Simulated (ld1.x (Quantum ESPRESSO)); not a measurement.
# Aluminium: generating and testing a PAW potential

Task: generate the file, and judge it by its errors in other configurations, its logarithmic derivatives, its ghosts and its cutoff.

Method: ld1.x (Quantum ESPRESSO) 7.5, LDA (PW92), scalar-relativistic.

**1. Settings**

The settings as typed:

* element: aluminium (Al, Z = 13)
* type: PAW
* frozen core: [He]
* valence charge: 11
* reference configuration: 2s2 2p6 3s2 3p0 (charge +1)
* partial waves: 2s (bound): rcut 0.95, rcutus 1.20 bohr; 3s (bound): rcut 0.95, rcutus 1.20 bohr; 2p (bound): rcut 0.90, rcutus 0.95 bohr; 3p (bound, empty): rcut 0.90, rcutus 0.95 bohr; 3d channel at -0.15 Ry: rcut 0.90, rcutus 0.95 bohr; 3d channel at 0.95 Ry: rcut 0.90, rcutus 0.95 bohr
* local potential: all-electron potential smoothed inside 0.80 bohr (lloc = -2)
* core correction: Bessel-smoothed model core inside 1.00 bohr
* augmentation charge: GAUSS, radius 0.90 bohr

The nodes and maxima of the atom's own shells, from an earlier all-electron run, set the scale for the radii.

All-electron outer shells of the reference configuration (LDA (PW92), scalar-relativistic, ld1.x):

| shell | level (eV) | outermost node (bohr) | outermost maximum (bohr) |
| --- | --- | --- | --- |
| 1s | -1512.82 | – | 0.08 |
| 2s | -115.87 | 0.17 | 0.50 |
| 2p | -78.10 | – | 0.43 |
| 3s | -14.92 | 0.80 | 2.01 |
| 3p | -9.15 | 0.81 | 2.39 |
| 3d | -3.12 | – | 3.85 |

**2. Generation**

File Al.in:

```
 &input
   title='Al', zed=13., rel=1, dft='PW', iswitch=3,
   config='[Ne] 3s2 3p0 3d-2',
   nld=3, rlderiv=1.30, eminld=-11.0, emaxld=5.0, deld=0.04
 /
 &inputp
   pseudotype=3, lpaw=.true., tm=.true., lloc=-2, rcloc=0.80,
   nlcc=.true., new_core_ps=.true., rcore=1.00,
   which_augfun='GAUSS', rmatch_augfun=0.90,
   file_pseudopw='Al.UPF', file_wfcaegen='ae.wfc', file_wfcncgen='nc.wfc', file_beta='beta', file_chi='chi', file_wfcusgen='us.wfc'
 /
6
2S  1  0   2.00   0.00  0.95  1.20  0.0
3S  2  0   2.00   0.00  0.95  1.20  0.0
2P  2  1   6.00   0.00  0.90  0.95  0.0
3P  3  1   0.00   0.00  0.90  0.95  0.0
3D  3  2  -2.00  -0.15  0.90  0.95  0.0
3D  3  2  -2.00   0.95  0.90  0.95  0.0
 &test
   configts(1)='2s2 2p6 3s2 3p0'
 /
```

The run is started by

```console
$ ld1.x < Al.in > Al.out
```

The output, Al.out (without the banner and most projector matrices):

```text
     Program LD1 v.7.5
     --------------------------- All-electron run ----------------------------

     Al
     scalar relativistic calculation

     atomic number is 13.00
     dft =PW   lsd =0 sic =0 latt =0  beta=0.20 tr2=1.0E-14
     Exchange-correlation= PW
                           (   1   4   0   0   0   0   0)
     mesh =1135 r(mesh) = 100.48924 a.u. xmin = -7.00 dx = 0.01250
     1 Ry =  13.60569312 eV, c = 137.03599908

     n l     nl                  e(Ry)          e(Ha)          e(eV)
     1 0     1S 1( 2.00)      -111.1901       -55.5951     -1512.8184
     2 0     2S 1( 2.00)        -8.5165        -4.2583      -115.8733
     2 1     2P 1( 6.00)        -5.7402        -2.8701       -78.0995
     3 0     3S 1( 2.00)        -1.0964        -0.5482       -14.9166
     3 1     3P 1( 0.00)        -0.6726        -0.3363        -9.1507

     final scf error:  5.1E-15 reached in  15 iterations

     Etot =    -483.102560 Ry,    -241.551280 Ha,   -6572.945183 eV

     Ekin =     483.490341 Ry,     241.745171 Ha,    6578.221210 eV
     Encl =   -1150.176891 Ry,    -575.088445 Ha,  -15648.953815 eV
     Eh   =     218.158707 Ry,     109.079353 Ha,    2968.200418 eV
     Exc  =     -34.574718 Ry,     -17.287359 Ha,    -470.412997 eV

     normalization and overlap integrals

     s(1S/1S) =  1.000000  <r> =   0.1206  <r2> =    0.0196  r(max) =   0.0789
     s(2S/2S) =  1.000000  <r> =   0.6288  <r2> =    0.4745  r(max) =   0.4954
     s(2P/2P) =  1.000000  <r> =   0.6040  <r2> =    0.4644  r(max) =   0.4264
     s(3S/3S) =  1.000000  <r> =   2.3676  <r2> =    6.4719  r(max) =   2.0088
     s(3P/3P) =  1.000000  <r> =   2.8824  <r2> =    9.7003  r(max) =   2.3930

     ------------------------ End of All-electron run ------------------------

     --------------------- Generating PAW atomic setup --------------------

      Generating local potential from pseudized AE potential:
      Matching radius rcloc =   0.8000
      Enforcing V''(0)=0 (lloc=-2)

      Local pseudo, rcloc= 0.807 Estimated cut-off energy=    46.72 Ry

      Computing core charge for nlcc:

       r > 1.01 : true rho core
      Core charge pseudized with two Bessel functions
      Integrated core pseudo-charge :   0.00
      Wfc-us  2S rcutus= 1.203  Estimated cut-off energy=    37.28 Ry
      Wfc-us  3S rcutus= 1.203  Estimated cut-off energy=    78.86 Ry
      Wfc-us  2P rcutus= 0.961  Estimated cut-off energy=    88.07 Ry
      Wfc-us  3P rcutus= 0.961  Estimated cut-off energy=   163.22 Ry
      Wfc-us  3D rcutus= 0.961  Estimated cut-off energy=   112.25 Ry
      Wfc-us  3D rcutus= 0.961  Estimated cut-off energy=   113.40 Ry

     Required augmentation: GAUSS   radius:    0.900000
     Message from routine us2paw:
     GAUSS augmentation functions are ususally harder than BESSEL; use BESSEL instead unless you have discontinuity in local potential

     Estimated PAW energy = -176.105425 Ryd

     The PAW screened D coefficients
    -2.55258     1.24386     0.00000     0.00000     0.00000     0.00000
     1.24386     0.13552     0.00000     0.00000     0.00000     0.00000
     0.00000     0.00000    -5.89047    -1.27062     0.00000     0.00000
     0.00000     0.00000    -1.27062    -0.57118     0.00000     0.00000
     0.00000     0.00000     0.00000     0.00000    -0.17334    -0.18156
     0.00000     0.00000     0.00000     0.00000    -0.18156    -0.18955

     The PAW descreened D coefficients (US)
     0.35346    -1.41524     0.00000     0.00000     0.00000     0.00000
    -1.41524    -2.31501     0.00000     0.00000     0.00000     0.00000
     0.00000     0.00000    -1.21914    -0.91190     0.00000     0.00000
     0.00000     0.00000    -0.91190    -0.67143     0.00000     0.00000
     0.00000     0.00000     0.00000     0.00000    -0.21340    -0.21678
     0.00000     0.00000     0.00000     0.00000    -0.21678    -0.21957

     ------------------- End of pseudopotential generation -------------------

     [... the all-electron block is printed once more ...]


     Computing logarithmic derivative in   1.30515
     Computing logarithmic derivative in   1.30515
     Computing the partial wave expansion
     R is outside the sphere for l=    0 j= 0.00
     R is outside the sphere for l=    0 j= 0.00
     R is outside the sphere for l=    1 j= 0.00
     R is outside the sphere for l=    1 j= 0.00
     R is outside the sphere for l=    2 j= 0.00
     R is outside the sphere for l=    2 j= 0.00

     ---------------------- Testing the pseudopotential ----------------------

     Al
     scalar relativistic calculation

     atomic number is 13.00   valence charge is 11.00
     dft = SLA  PW   NOGX NOGC   lsd =0 sic =0 latt =0  beta=0.20 tr2=1.0E-14
     mesh =1135 r(mesh) = 100.48924 xmin = -7.00 dx = 0.01250

     n l     nl             e AE (Ry)        e PS (Ry)    De AE-PS (Ry)
     1 0     2S   1( 2.00)       -8.51653       -8.51641       -0.00011
     2 1     2P   1( 6.00)       -5.74020       -5.74010       -0.00010
     2 0     3S   1( 2.00)       -1.09635       -1.09633       -0.00002
     3 1     3P   1( 0.00)       -0.67256       -0.67254       -0.00002

     eps = 9.6E-18  iter =  6

     Etot =    -483.102560 Ry,    -241.551280 Ha,   -6572.945183 eV
     Etotps =  -176.105456 Ry,     -88.052728 Ha,   -2396.036794 eV

     Ekin =     167.152424 Ry,      83.576212 Ha,    2274.224590 eV
     Encl =    -422.677622 Ry,    -211.338811 Ha,   -5750.822009 eV
     Ehrt =     113.994620 Ry,      56.997310 Ha,    1550.975814 eV
     Ecxc =     -34.574879 Ry,     -17.287439 Ha,    -470.415189 eV
     (Ecc =      -0.000002 Ry,      -0.000001 Ha,      -0.000025 eV)

     ---------------------- End of pseudopotential test ----------------------
```

Wall time 1.2 s (1 thread of Neoverse-V2, shared host). (Generation and the later configuration tests together.)

Partial waves on a coarse radial grid (AE all-electron, PS pseudo):

```tsv
r (bohr)	3p AE	3p PS
0.060	-0.0417	-0.0156
0.120	-0.1157	-0.0591
0.180	-0.1833	-0.1213
0.240	-0.2312	-0.1893
0.300	-0.2574	-0.2495
0.360	-0.2638	-0.2907
0.420	-0.2539	-0.3060
0.480	-0.2314	-0.2941
0.540	-0.1995	-0.2589
0.600	-0.1610	-0.2074
0.660	-0.1179	-0.1480
0.720	-0.0720	-0.0875
0.780	-0.0246	-0.0304
0.840	0.0232	0.0219
0.900	0.0707	0.0706
0.960	0.1172	0.1172
1.020	0.1624	0.1624
1.080	0.2057	0.2057
1.140	0.2471	0.2471
1.200	0.2864	0.2864
1.260	0.3234	0.3234
1.320	0.3580	0.3580
1.380	0.3903	0.3903
1.440	0.4203	0.4203
1.500	0.4479	0.4479
1.560	0.4732	0.4732
```

(Continued in part 2 of 2.)
